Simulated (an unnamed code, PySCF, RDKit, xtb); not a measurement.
# CH7BeGaS: from the formula to a structure, part 3 of 3

Given the formula CH7BeGaS and nothing else, which arrangement of the atoms is the most stable in the gas at 298.15 K, and what are its properties?

xtb, the unnamed code and PySCF; isolated molecules.

**17. The cation at the same geometry (PBE0/def2-TZVPD)**

Input file input.yaml:

```yaml
crystal:
  periodic: [false, false, false]
  atoms:
    - {symbol: C, position_ang: [-2.598602, 2.408046, 0.020817]}
    - {symbol: Be, position_ang: [-1.145448, 1.826556, 0.667839]}
    - {symbol: Ga, position_ang: [0.772712, 0.348663, 1.337314]}
    - {symbol: S, position_ang: [0.191362, 2.557658, 2.151141]}
    - {symbol: H, position_ang: [-2.371832, 3.112416, -0.814422]}
    - {symbol: H, position_ang: [-3.255907, 1.622840, -0.409508]}
    - {symbol: H, position_ang: [-3.202116, 2.993785, 0.748261]}
    - {symbol: H, position_ang: [-0.639810, 2.185234, 3.166751]}
    - {symbol: H, position_ang: [2.096119, 0.517969, 0.520320]}
    - {symbol: H, position_ang: [-0.530426, 0.533075, 0.210051]}
    - {symbol: H, position_ang: [0.335630, -0.737523, 2.377781]}
basis:
  gaussian:
    orbitals: def2-TZVPD
total_charge: 1
magnetization:
  spin_polarized: true
  initial_magnetization: 1
hamiltonian:
  xc: {name: PBE0}
```

The run is started by

```sh
dft run input.yaml --threads 2 --pin off --max-ram 4350MiB --events-out events.jsonl --progress --plain --runs-dir runs
```

Log, cut to the lines that bear on the results:

```text
Warning: RAYON_NUM_THREADS=2 ignored (pool sized by the plan → 2); use --threads N
Functional definition: PBE0
  name "PBE0"
[...]
1427 factors; their error is unknown
[...]
mean field -64745.33922871 eV, -2379.3473306881 hartree, gradient 1.3e-5 eV, S^2 0.757818; 7 other end points of the search recorded, 0 dependent functions left out
reference -64745.33927094 eV, -2379.3473322400 hartree; 32, 31 occupied and 190, 191 virtual orbitals, 1427 factors
Total energy: -64745.33927094 eV, -2379.3473322400 hartree
```

Run time: 20 s. Hardware: 2 threads of Intel Xeon 6975P-C (Granite Rapids), shared host; peak memory 0.9 GiB.

Difference from the parent: 9.87 eV.

**18. The anion at the same geometry (PBE0/def2-TZVPD)**

Input file input.yaml:

```yaml
crystal:
  periodic: [false, false, false]
  atoms:
    - symbol: C
      position_ang: [-2.598602, 2.408046, 0.020817]
    - symbol: Be
      position_ang: [-1.145448, 1.826556, 0.667839]
    - symbol: Ga
      position_ang: [0.772712, 0.348663, 1.337314]
    - symbol: S
      position_ang: [0.191362, 2.557658, 2.151141]
    - symbol: H
      position_ang: [-2.371832, 3.112416, -0.814422]
    - symbol: H
      position_ang: [-3.255907, 1.622840, -0.409508]
    - symbol: H
      position_ang: [-3.202116, 2.993785, 0.748261]
    - symbol: H
      position_ang: [-0.639810, 2.185234, 3.166751]
    - symbol: H
      position_ang: [2.096119, 0.517969, 0.520320]
    - symbol: H
      position_ang: [-0.530426, 0.533075, 0.210051]
    - symbol: H
      position_ang: [0.335630, -0.737523, 2.377781]
basis:
  gaussian:
    orbitals: def2-TZVPD
total_charge: -1
magnetization:
  spin_polarized: true
  initial_magnetization: 1
hamiltonian:
  xc: pbe0
scf:
  lower_state_search: "off"
```

The run is started by

```sh
dft run input.yaml --threads 2 --pin off --max-ram 4350MiB --events-out events.jsonl --progress --plain --runs-dir runs
```

Log, cut to the lines that bear on the results:

```text
Warning: RAYON_NUM_THREADS=2 ignored (pool sized by the plan → 2); use --threads N
[... 2 set-up lines as earlier in the session ...]
[...]
1427 factors; their error is unknown
[...]
mean field -64754.85396009 eV, -2379.6969906170 hartree, gradient 2.1e-6 eV, S^2 0.751501; 0 other end points of the search recorded, 0 dependent functions left out
reference -64754.85400794 eV, -2379.6969923753 hartree; 33, 32 occupied and 189, 190 virtual orbitals, 1427 factors
Total energy: -64754.85400794 eV, -2379.6969923753 hartree
Checks for a lower state left out: stability, starts, cluster_reference, orbital_swaps, neighbouring_geometries, increment
```

It took 9.3 s on 2 threads of Intel Xeon 6975P-C (Granite Rapids), shared host; peak memory 0.77 GiB.

Parent less the species with the added electron: -0.35 eV. The extra electron isn't bound at this geometry, so the number measures the basis, not the molecule.

**19. The triplet at the same geometry (PBE0/def2-TZVPD)**

Input file input.yaml:

```yaml
crystal:
  periodic: [false, false, false]
  atoms:
    - {symbol: C, position_ang: [-2.598602, 2.408046, 0.020817]}
    - {symbol: Be, position_ang: [-1.145448, 1.826556, 0.667839]}
    - {symbol: Ga, position_ang: [0.772712, 0.348663, 1.337314]}
    - {symbol: S, position_ang: [0.191362, 2.557658, 2.151141]}
    - {symbol: H, position_ang: [-2.371832, 3.112416, -0.814422]}
    - {symbol: H, position_ang: [-3.255907, 1.622840, -0.409508]}
    - {symbol: H, position_ang: [-3.202116, 2.993785, 0.748261]}
    - {symbol: H, position_ang: [-0.639810, 2.185234, 3.166751]}
    - {symbol: H, position_ang: [2.096119, 0.517969, 0.520320]}
    - {symbol: H, position_ang: [-0.530426, 0.533075, 0.210051]}
    - {symbol: H, position_ang: [0.335630, -0.737523, 2.377781]}
basis:
  gaussian: {orbitals: def2-TZVPD}
magnetization: {spin_polarized: true, initial_magnetization: 2}
hamiltonian: {xc: pbe0}
```

The run is started by

```sh
dft run input.yaml --threads 2 --pin off --max-ram 4350MiB --events-out events.jsonl --progress --plain --runs-dir runs
```

Log, cut to the lines that bear on the results:

```text
Warning: RAYON_NUM_THREADS=2 ignored (pool sized by the plan → 2); use --threads N
[... 2 set-up lines as earlier in the session ...]
[...]
1427 factors; their error is unknown
[...]
mean field -64749.88869244 eV, -2379.5145203964 hartree, gradient 3.8e-6 eV, S^2 2.006877; 6 other end points of the search recorded, 0 dependent functions left out
reference -64749.88875567 eV, -2379.5145227198 hartree; 33, 31 occupied and 189, 191 virtual orbitals, 1427 factors
Total energy: -64749.88875567 eV, -2379.5145227198 hartree
```

Run time: 20 s. Hardware: 2 threads of Intel Xeon 6975P-C (Granite Rapids), shared host; peak memory 0.87 GiB.

It lies 5.32 eV above the singlet.

**20. Results**

This closing draws on all 3 parts.

| quantity | value |
| --- | --- |
| lowest structure found | [CH3][Be]1[H][GaH2][SH]1 ‡, singlet, C1 |
| next finalist | [CH3][GaH]1[H][BeH][SH]1 ‡, singlet, 3.0 kcal/mol higher in G |
| share at equilibrium, among the finalists | 99.3 % |
| funnel | 26 starts, 17 minima at GFN2-xTB, 9 screening runs, 4 relaxed, 3 ranked |
| harmonic wavenumbers, lowest and highest (PBE-D3(BJ)/def2-SVP) | 41 and 3054 cm⁻¹ |
| rotational constants, same geometry | 0.1548, 0.06264, 0.04643 cm⁻¹ |
| dipole moment (PBE0/def2-TZVPD) | 0.91 D |
| HOMO energy (PBE0/def2-TZVPD) | -7.90 eV |
| LUMO energy (PBE0/def2-TZVPD) | -0.91 eV |
| HOMO–LUMO gap (PBE0/def2-TZVPD) | 6.99 eV |
| lowest excitation (TD-CAM-B3LYP/def2-SVPD) | 5.80 eV (f = 0.005) |
| strongest of the states computed, same level | 7.35 eV (f = 0.058) |
| lowest triplet excitation, same level, Tamm-Dancoff | 5.44 eV |
| vertical ionisation energy | 9.87 eV |
| vertical electron affinity | -0.35 eV (unbound: the value depends on the basis) |
| vertical triplet less singlet | +5.32 eV |

In words: The search ends on `[CH3][Be]1[H][GaH2][SH]1` ‡. The margin, 3.0 kcal/mol, is modest. PBE-D3(BJ)/def2-SVP, HF/def2-SVP and MP2/def2-SVP already put its bonding pattern lowest among the structures in one piece. The search is not exhaustive (a finite list of starts, one conformer a finalist), so a lower isomer can't be ruled out. Patterns outside the rules of the enumeration were met only by chance.

‡ marks the bonded skeleton alone, with all bonds drawn single: no Lewis structure was assigned that passes a check against the bond lengths.
